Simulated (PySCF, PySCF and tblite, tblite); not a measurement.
# C5H5BCl2: a path driven as a shift of bonds, and NMR exchange, part 2 of 2

PySCF and tblite. Atoms count from 0.

## Step 11: Shieldings, end: PBE0/pcSseg-1 in cyclohexane

The job: settings as JSON, then the geometry in Å.

```
{"job": {"kind": "nmr", "xc": "PBE0", "basis": "pcSseg-1", "solvent": "cyclohexane", "pop": false}, "charge": 0, "multiplicity": 1}
Cl     3.174375    -0.058458     1.062530
B      2.034348    -0.640124    -0.162773
Cl     2.656235    -1.710603    -1.428361
C      0.569879    -0.224705    -0.116496
C     -0.410123    -0.590268    -1.003987
C     -1.684495     0.004188    -0.632751
C     -1.508158     0.745736     0.491274
C     -0.075619     0.669601     0.917699
H      0.401472     1.667053     0.955248
H     -0.254402    -1.237150    -1.869412
H     -2.619549    -0.132593    -1.177838
H     -2.275428     1.315298     1.017969
H      0.033209     0.261893     1.940340
```

What it wrote:

```text
coarse grid: 12864 points
cycle   1  E = -1138.1443660273  dE =  1.123e+00  |g| = 3.602e-01  |ddm| = 3.438e+00
cycle   2  E = -1138.1380363080  dE =  6.330e-03  |g| = 4.120e-01  |ddm| = 7.148e-01
cycle   3  E = -1138.1804738829  dE = -4.244e-02  |g| = 5.583e-02  |ddm| = 3.684e-01
cycle   4  E = -1138.1810347638  dE = -5.609e-04  |g| = 3.613e-02  |ddm| = 9.282e-02
cycle   5  E = -1138.1813537894  dE = -3.190e-04  |g| = 1.134e-02  |ddm| = 3.865e-02
cycle   6  E = -1138.1813844785  dE = -3.069e-05  |g| = 1.737e-03  |ddm| = 1.073e-02
cycle   7  E = -1138.1813850608  dE = -5.823e-07  |g| = 5.071e-04  |ddm| = 2.015e-03
final grid: 117600 points
cycle   8  E = -1138.2258751286  dE = -3.754e-05  |g| = 6.594e-03  |ddm| = 2.884e-02
cycle   9  E = -1138.2258716514  dE =  3.477e-06  |g| = 7.299e-03  |ddm| = 1.260e-02
cycle  10  E = -1138.2258857826  dE = -1.413e-05  |g| = 8.238e-04  |ddm| = 7.128e-03
cycle  11  E = -1138.2258859006  dE = -1.180e-07  |g| = 2.897e-04  |ddm| = 9.774e-04
cycle  12  E = -1138.2258859216  dE = -2.101e-08  |g| = 8.458e-05  |ddm| = 3.003e-04
cycle  13  E = -1138.2258859232  dE = -1.641e-09  |g| = 2.669e-05  |ddm| = 9.532e-05
cycle  14  E = -1138.2258859234  dE = -1.723e-10  |g| = 7.169e-06  |ddm| = 2.903e-05
converged SCF energy = -1138.2258859234

GIAO shielding tensors (ppm)
atom      isotropic    diamagn.    paramagn.     s11        s22        s33       span
  0 Cl     729.020    1146.796    -417.775    482.475    808.064    896.522    414.047
  1 B       50.693     191.118    -140.425     27.420     45.340     79.321     51.901
  2 Cl     748.272    1146.786    -398.514    495.062    842.806    906.948    411.886
  3 C       32.811     257.191    -224.380    -58.326      5.554    151.204    209.530
  4 C       16.056     252.301    -236.245    -91.077      1.035    138.211    229.288
  5 C       41.753     253.613    -211.860    -58.590     41.644    142.205    200.795
  6 C       22.777     255.288    -232.511    -90.199     10.349    148.181    238.379
  7 C      134.562     248.510    -113.949    120.270    133.801    149.614     29.344
  8 H       27.695      28.666      -0.970     22.291     28.081     32.715     10.424
  9 H       23.111      31.308      -8.198     20.392     20.933     28.008      7.617
 10 H       24.157      30.027      -5.870     22.389     23.597     26.486      4.097
 11 H       23.685      29.874      -6.189     22.569     22.890     25.597      3.027
 12 H       27.706      28.672      -0.966     22.326     28.063     32.728     10.401
```

Wall time 17 s (1 thread of Arm Neoverse V2, shared host); peak memory 0.89 GiB.

In short: HOMO -7.06 eV, LUMO -2.25 eV; dipole 3.65 D.

## Step 12: Barriers, rates and exchange

The job: settings as JSON, then the geometry in Å.

```
{"job": {"smiles": "ClB(Cl)C1C=CC=C1", "charge": 0, "mult": 1, "motion": "shift", "what": "ring whizzing, 1,2-shift on cyclopentadiene", "atoms": [8, 3, 7], "drives": [{"terms": [["d", [8, 3], 1], ["d", [8, 7], -1]], "neg": true, "n": 14}], "study": "path", "level": {"kind": "nmr", "xc": "PBE0", "basis": "pcSseg-1", "solvent": "cyclohexane"}, "fields": [80, 90, 250], "first": 3, "seed": 143, "refine": {"xc": "B3LYP", "basis": "def2-SVP"}, "kind": "path"}, "charge": 0, "multiplicity": 1}
Cl     3.311139    -0.126927     0.700457
B      1.768794    -0.606409     0.111548
Cl     1.434313    -2.279482    -0.056701
C      0.644796     0.489122    -0.192865
C     -0.343143     0.078274    -1.236679
C     -1.543953    -0.123396    -0.673913
C     -1.464097     0.169042     0.735822
C     -0.215193     0.551281     1.042940
H      1.092290     1.460706    -0.411758
H     -0.071972    -0.054991    -2.267134
H     -2.441924    -0.439473    -1.172880
H     -2.296801     0.105553     1.412949
H      0.167493     0.846566     2.001657
```

What it wrote:

```text
stationary points (kcal/mol above the start)
  n  kind          group   xTB      DFT    lowest mode
  0  minimum      C1       0.00     0.00      22.3
  1  saddle       C1      19.69    19.01   -1010.9
  2  minimum      Cs      -8.34    -8.36      54.5

GFN2-xTB energies: T/K, barrier G, reaction G (kcal/mol), k forward, k back (1/s)
 150.00    17.49    -8.15   1.03e-13   2.74e-25
 200.00    17.54    -8.14   2.87e-07   7.38e-16
 250.00    17.58    -8.13    0.00222   3.46e-10
 298.15    17.63    -8.13       0.74   1.62e-06
 350.00    17.69    -8.14         66    0.00109
 400.00    17.74    -8.15   1.69e+03      0.119
 500.00    17.87    -8.17   1.62e+05       86.8

B3LYP-D3(BJ)/def2-SVP energies: T/K, barrier G, reaction G (kcal/mol), k forward, k back (1/s)
 150.00    17.59    -8.40   7.35e-14   8.52e-26
 200.00    17.64    -8.38   2.23e-07   3.07e-16
 250.00    17.68    -8.38    0.00181   1.72e-10
 298.15    17.73    -8.38      0.624      9e-07
 350.00    17.79    -8.39       57.1   0.000663
 400.00    17.84    -8.39   1.49e+03      0.077
 500.00    17.97    -8.42   1.46e+05       61.2

PBE0/pcSseg-1 + D3(BJ), IEF-PCM cyclohexane energies: T/K, barrier G, reaction G (kcal/mol), k forward, k back (1/s)
 150.00    16.81    -8.17   9.91e-13   2.48e-24
 200.00    16.86    -8.15   1.57e-06   3.85e-15
 250.00    16.91    -8.15    0.00861    1.3e-09
 298.15    16.96    -8.15       2.31   4.91e-06
 350.00    17.01    -8.16        174    0.00281
 400.00    17.07    -8.17   3.94e+03      0.273
 500.00    17.19    -8.19   3.19e+05        168
```

Barriers by level (kcal/mol; entropies in cal/(mol K)). Zero-point and thermal terms come from xTB in every row. ΔG‡ leaves symmetry out; the rate counts one path; effective ΔG‡, where given, is the barrier that would give that rate by Eyring's equation alone:

```csv
level,ΔE‡,with zero-point,ΔH‡,ΔS‡,ΔG‡ (298 K),ΔE of reaction,k at 298 K (1/s),effective ΔG‡
GFN2-xTB,19.69,17.38,17.18,-1.5,17.63,-8.34,0.74,17.63
B3LYP-D3(BJ)/def2-SVP,19.79,17.48,17.29,-1.5,17.73,-8.59,0.62,17.73
"PBE0/pcSseg-1 + D3(BJ), IEF-PCM cyclohexane",19.01,16.71,16.51,-1.5,16.96,-8.36,2.3,16.96
```

Sites that the driver pairs across this motion, and where their lines would merge (no couplings; faster rotations or exchange between molecules can average them sooner):

```csv
nucleus,sites: shielding (ppm),proton frequency (MHz),spread (Hz),coalescence (K),lines at 298 K
¹³C,C3: 120.5; C3 (end): 32.8,250,5515,not given,–
¹³C,C7: 50.0; C7 (end): 134.6,250,5315,not given,–
¹³C,C4: 35.5; C4 (end): 16.1,250,1223,not given,–
¹¹B,B1: 39.5; B1 (end): 50.7,250,894,not given,–
¹³C,C6: 37.0; C6 (end): 22.8,250,894,not given,–
¹H,"H8: 27.09; H12: 24.90; H8, H12 (end): 27.70",250,700,not given,–
¹H,H9: 24.21; H9 (end): 23.11,250,276,not given,–
¹³C,C5: 39.3; C5 (end): 41.8,250,155,not given,–
```

A dash: the driver gave no coalescence for this row (it judged the minor form too scarce).

Rows that set an atom against itself at the end compare its shielding in the two forms.

## Step 13: Nudged elastic band

The job: settings as JSON, then the geometry in Å.

```
{"job": {"spring": 0.001, "climb": false, "steps": 60, "xc": "GFN2-xTB", "basis": "xTB", "kind": "neb"}, "charge": 0, "multiplicity": 1}
Cl     3.311139    -0.126927     0.700457
B      1.768794    -0.606409     0.111548
Cl     1.434313    -2.279482    -0.056701
C      0.644796     0.489122    -0.192865
C     -0.343143     0.078274    -1.236679
C     -1.543953    -0.123396    -0.673913
C     -1.464097     0.169042     0.735822
C     -0.215193     0.551281     1.042940
H      1.092290     1.460706    -0.411758
H     -0.071972    -0.054991    -2.267134
H     -2.441924    -0.439473    -1.172880
H     -2.296801     0.105553     1.412949
H      0.167493     0.846566     2.001657
```

What it wrote:

```text
image   E - E0 / eV
  0       0.0000
  1       0.0152
  2       0.0308
  3       0.1492
  4       0.6050
  5      -0.2135
  6      -0.3616
```

This input is unsound on purpose: springs far too weak.

The run did not converge, so its numbers are no properties of the molecule.

## Step 14: What came out

The summary covers parts 1 to 2.

```
                                             quantity                               value
barrier (PBE0/pcSseg-1 + D3(BJ), IEF-PCM cyclohexane)  ΔE‡ 19.0, ΔG‡(298 K) 17.0 kcal/mol
                                   barrier (GFN2-xTB)                   ΔE‡ 19.7 kcal/mol
                                        rate at 298 K                             2.3 s⁻¹
                                      end of the path        -8.4 kcal/mol from the start
              stages that failed or stayed incomplete                                   2
```

What this shows: The barrier is 19.0 kcal/mol at the DFT level (xTB: 19.7); with thermal terms and the count of paths the DFT value gives a rate of 2.3 s⁻¹ at 298 K. An error of 1.4 kcal/mol changes that rate tenfold. 
